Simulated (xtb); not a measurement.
# GaHSBrCl (SMILES [SH][Ga]([Cl])[Br]): a chain of runs

We compute an optimisation with harmonic vibrations (singlet GaHSBrCl, GFN2-xTB), then an optimisation with harmonic vibrations (singlet GaSBrCl−, GFN2-xTB) of BrClGaHS and its partners. 

Program for the calculation: xtb 6.7.1 later snapshot.

### Step 1. The structure to begin with

GaHSBrCl has 5 atoms, charge 0, and is taken as a singlet. As SMILES, `[SH][Ga]([Cl])[Br]`. Geometry: a GFN2-xTB relaxation, a rough one for these elements and not checked as a minimum. This is one conformer, not always the lowest. The run starts from this shape.

Bond lengths: S1–Ga2 2.233 Å, Ga2–Cl3 2.086 Å, Ga2–Br4 2.305 Å, S1–H5 1.335 Å. Angles: S1–Ga2–Cl3 124.2°, S1–Ga2–Br4 117.3°, Cl3–Ga2–Br4 118.5°, Ga2–S1–H5 92.8°.

### Step 2. An optimisation with harmonic vibrations at GFN2-xTB (run 1)

Input file mol.xyz:

```xyz
5
BrClGaHS
S     -1.496580     0.776180     0.641670
Ga     0.100160    -0.476640    -0.290710
Cl    -0.250360    -2.282860    -1.273860
Br     2.267940     0.293280    -0.144440
H     -0.621160     1.690050     1.067340
```

The run is started by

```bash
xtb mol.xyz --gfn 2 --ohess > mol.out 2> xtb.err
```

Log, cut to the lines that bear on the results:

```text
* xtb version 6.7.1
[...]
          :  # basis functions                  41          :
[...]
          :  # electrons                        24          :
[...]
          :  Hamiltonian                  GFN2-xTB          :
[...]
          :  net charge                          0          :
          :  unpaired electrons                  0          :
[...]
   *** convergence criteria satisfied after 16 iterations ***
[...]
   *** GEOMETRY OPTIMIZATION CONVERGED AFTER 1 ITERATIONS ***
[...]
   *** convergence criteria satisfied after 3 iterations ***
[...]
         ::                     SUMMARY                     ::
         :::::::::::::::::::::::::::::::::::::::::::::::::::::
         :: total energy             -13.752686364482 Eh    ::
         :: gradient norm              0.000419395046 Eh/a0 ::
         :: HOMO-LUMO gap              3.262184023457 eV    ::
         ::.................................................::
         :: SCC energy               -13.774460508651 Eh    ::
         :: -> isotropic ES            0.015508586593 Eh    ::
         :: -> anisotropic ES         -0.001900307952 Eh    ::
         :: -> anisotropic XC         -0.013734837926 Eh    ::
         :: -> dispersion             -0.004757936355 Eh    ::
         :: repulsion energy           0.021774144169 Eh    ::
         :: add. restraining           0.000000000000 Eh    ::
         :: total charge               0.000000000000 e     ::
         :::::::::::::::::::::::::::::::::::::::::::::::::::::
[...]
        12        2.0000           -0.4334233             -11.7940 (HOMO)
        13                         -0.3135402              -8.5319 (LUMO)
[...]
     #   Z          covCN         q      C6AA      α(0)
     1  16          1.785    -0.166   148.045    20.480
     2  31          2.472     0.049   217.519    33.074
     3  17          0.793    -0.042   100.350    15.324
     4  35          0.816    -0.053   186.168    21.998
     5   1          0.923     0.212     1.040     1.595
[...]
molecular dipole:
                 x           y           z       tot (Debye)
 q only:        0.021       0.542       0.315
   full:       -1.065      -0.315      -0.029       2.823
molecular quadrupole (traceless):
[...]
 projected vibrational frequencies (cm⁻¹)
eigval :       -0.00    -0.00    -0.00     0.00     0.00     0.00
eigval :       93.27    94.70   105.87   190.74   253.27   353.01
eigval :      400.44   635.82  2354.42
 reduced masses (amu)
    1:     33.52    2:     49.62    3:     45.57    4:     40.05    5:     36.44    6:     18.69
Molecule has the following symmetry elements: (sigma)
It seems to be the Cs point group
    7:     16.91    8:     38.27    9:     52.25   10:      1.04   11:     50.60   12:     20.95
[...]
         ::                  THERMODYNAMIC                  ::
         :::::::::::::::::::::::::::::::::::::::::::::::::::::
         :: total free energy         -13.776646991669 Eh   ::
         ::.................................................::
         :: total energy              -13.752686364482 Eh   ::
         :: zero point energy           0.010209702163 Eh   ::
         :: G(RRHO) w/o ZPVE           -0.034170329350 Eh   ::
         :: G(RRHO) contrib.           -0.023960627187 Eh   ::
         :::::::::::::::::::::::::::::::::::::::::::::::::::::
[...]
          | TOTAL ENERGY              -13.752686364482 Eh   |
          | TOTAL ENTHALPY            -13.734618482232 Eh   |
          | TOTAL FREE ENERGY         -13.776646991669 Eh   |
          | GRADIENT NORM               0.000419418846 Eh/α |
[...]
```

Standard error:

```text
normal termination of xtb
```

It also wrote xtbopt.xyz:

```text
5
 energy: -13.752686364482 gnorm: 0.000419395046 xtb: 6.7.1
S           -1.49657369604941        0.77618895597643        0.64167386935516
Ga           0.10015648954773       -0.47664103180863       -0.29070951772841
Cl          -0.25037639963003       -2.28286091236517       -1.27385514172670
Br           2.26794103137176        0.29326787299674       -0.14444842847311
H           -0.62114742518769        1.69005511520063        1.06733921855561
```

Run time: 0.26 s. Hardware: 1 thread of Arm Neoverse N1, shared host.

### Step 3. GaSBrCl−: an optimisation with harmonic vibrations at GFN2-xTB (run 2)

Input file xtb.inp:

```
$chrg -1
$spin 0
$end
```

Input file input.xyz:

```xyz
4
start
S     -1.496580     0.776180     0.641670
Ga     0.100160    -0.476640    -0.290710
Cl    -0.250360    -2.282860    -1.273860
Br     2.267940     0.293280    -0.144440
```

The run is started by

```bash
xtb input.xyz --gfn2 --ohess --input xtb.inp | tee input.out
```

Log, cut to the lines that bear on the results:

```text
* xtb version 6.7.1
[...]
          :  # basis functions                  40          :
[...]
          :  # electrons                        24          :
[...]
          :  Hamiltonian                  GFN2-xTB          :
[...]
          :  net charge                         -1          :
          :  unpaired electrons                  0          :
[...]
   *** convergence criteria satisfied after 16 iterations ***
[...]
   *** GEOMETRY OPTIMIZATION CONVERGED AFTER 7 ITERATIONS ***
[...]
   *** convergence criteria satisfied after 3 iterations ***
[...]
         ::                     SUMMARY                     ::
         :::::::::::::::::::::::::::::::::::::::::::::::::::::
         :: total energy             -13.528300396166 Eh    ::
         :: gradient norm              0.000252121864 Eh/a0 ::
         :: HOMO-LUMO gap              2.519073725553 eV    ::
         ::.................................................::
         :: SCC energy               -13.543768783250 Eh    ::
         :: -> isotropic ES            0.105577206023 Eh    ::
         :: -> anisotropic ES         -0.008772461223 Eh    ::
         :: -> anisotropic XC         -0.020889875369 Eh    ::
         :: -> dispersion             -0.004552596890 Eh    ::
         :: repulsion energy           0.015468387084 Eh    ::
         :: add. restraining           0.000000000000 Eh    ::
         :: total charge              -1.000000000000 e     ::
         :::::::::::::::::::::::::::::::::::::::::::::::::::::
[...]
        12        2.0000           -0.2163506              -5.8872 (HOMO)
        13                         -0.1237762              -3.3681 (LUMO)
[...]
     #   Z          covCN         q      C6AA      α(0)
     1  16          0.869    -0.482   160.498    21.428
     2  31          2.471    -0.041   219.866    33.252
     3  17          0.791    -0.260   107.282    15.845
     4  35          0.813    -0.218   190.782    22.269
[...]
molecular dipole:
                 x           y           z       tot (Debye)
 q only:        0.529       0.368       0.147
   full:       -0.615      -0.480      -0.182       2.035
molecular quadrupole (traceless):
[...]
          | TOTAL ENERGY              -13.528300396171 Eh   |
          | TOTAL ENTHALPY            -13.518149786954 Eh   |
          | TOTAL FREE ENERGY         -13.558908803685 Eh   |
          | GRADIENT NORM               0.000252039385 Eh/α |
[...]
```

Standard error:

```text
normal termination of xtb
```

It also wrote vibspectrum:

```text
$vibrational spectrum
#  mode     symmetry     wave number   IR intensity    selection rules
#                         cm**(-1)      (km*mol⁻¹)        IR
     1                      -0.00         0.00000          -
     2                      -0.00         0.00000          -
     3                      -0.00         0.00000          -
     4                      -0.00         0.00000          -
     5                       0.00         0.00000          -
     6                       0.00         0.00000          -
     7        a             94.57        24.19935         YES
     8        a            101.52        22.73084         YES
     9        a            107.73         7.31920         YES
    10        a            230.06        17.55188         YES
    11        a            301.63        69.08043         YES
    12        a            485.10        49.26083         YES
$end
```

It also wrote xtbopt.xyz:

```text
4
 energy: -13.528300396166 gnorm: 0.000252121864 xtb: 6.7.1
S           -1.54084009550950        0.76344153969285        0.64013605902825
Ga           0.00719206763804       -0.38106041832856       -0.22282894780896
Cl          -0.15015626214464       -2.26349374216929       -1.27662298914869
Br           2.30495171525615        0.19106750560436       -0.20802334064367
```

It took 0.26 s on 1 thread of Arm Neoverse N1, shared host.

### Step 4. What came out

| quantity | value |
| --- | --- |
| run 1, GFN2-xTB: total energy at the end | -13.75269 Eh |
| run 1, GFN2-xTB: dipole moment | 2.82 D |
| run 1, GFN2-xTB: HOMO energy | -11.79 eV |
| run 1, GFN2-xTB: LUMO energy | -8.53 eV |
| run 1, GFN2-xTB: HOMO–LUMO gap | 3.26 eV |
| run 1, GFN2-xTB: dispersion energy | -12.49 kJ/mol |
| run 1, GFN2-xTB: mean polarisability (D4 model) | 92.5 bohr³ |
| run 1, GFN2-xTB: lowest harmonic wavenumber | 93 cm⁻¹ |
| run 1, GFN2-xTB: highest harmonic wavenumber | 2354 cm⁻¹ |
| run 1, GFN2-xTB: zero-point energy | 26.8 kJ/mol |
| GaSBrCl−: total energy at the end | -13.52830 Eh |
| GaSBrCl−: HOMO energy | -5.89 eV |
| GaSBrCl−: LUMO energy | -3.37 eV |
| GaSBrCl−: HOMO–LUMO gap | 2.52 eV |
| GaSBrCl−: dispersion energy | -11.95 kJ/mol |
| GaSBrCl−: mean polarisability (D4 model) | 92.8 bohr³ |
| GaSBrCl−: lowest harmonic wavenumber | 95 cm⁻¹ |
| GaSBrCl−: highest harmonic wavenumber | 485 cm⁻¹ |
| GaSBrCl−: zero-point energy | 7.9 kJ/mol |

All 9 modes (run 1, GFN2-xTB) are real, so the shape is a minimum at this level. All 6 modes (GaSBrCl−) are real, so the shape is a minimum at this level. Mulliken charges (GaSBrCl−) run from -0.48 on S1 to -0.04 on Ga2.
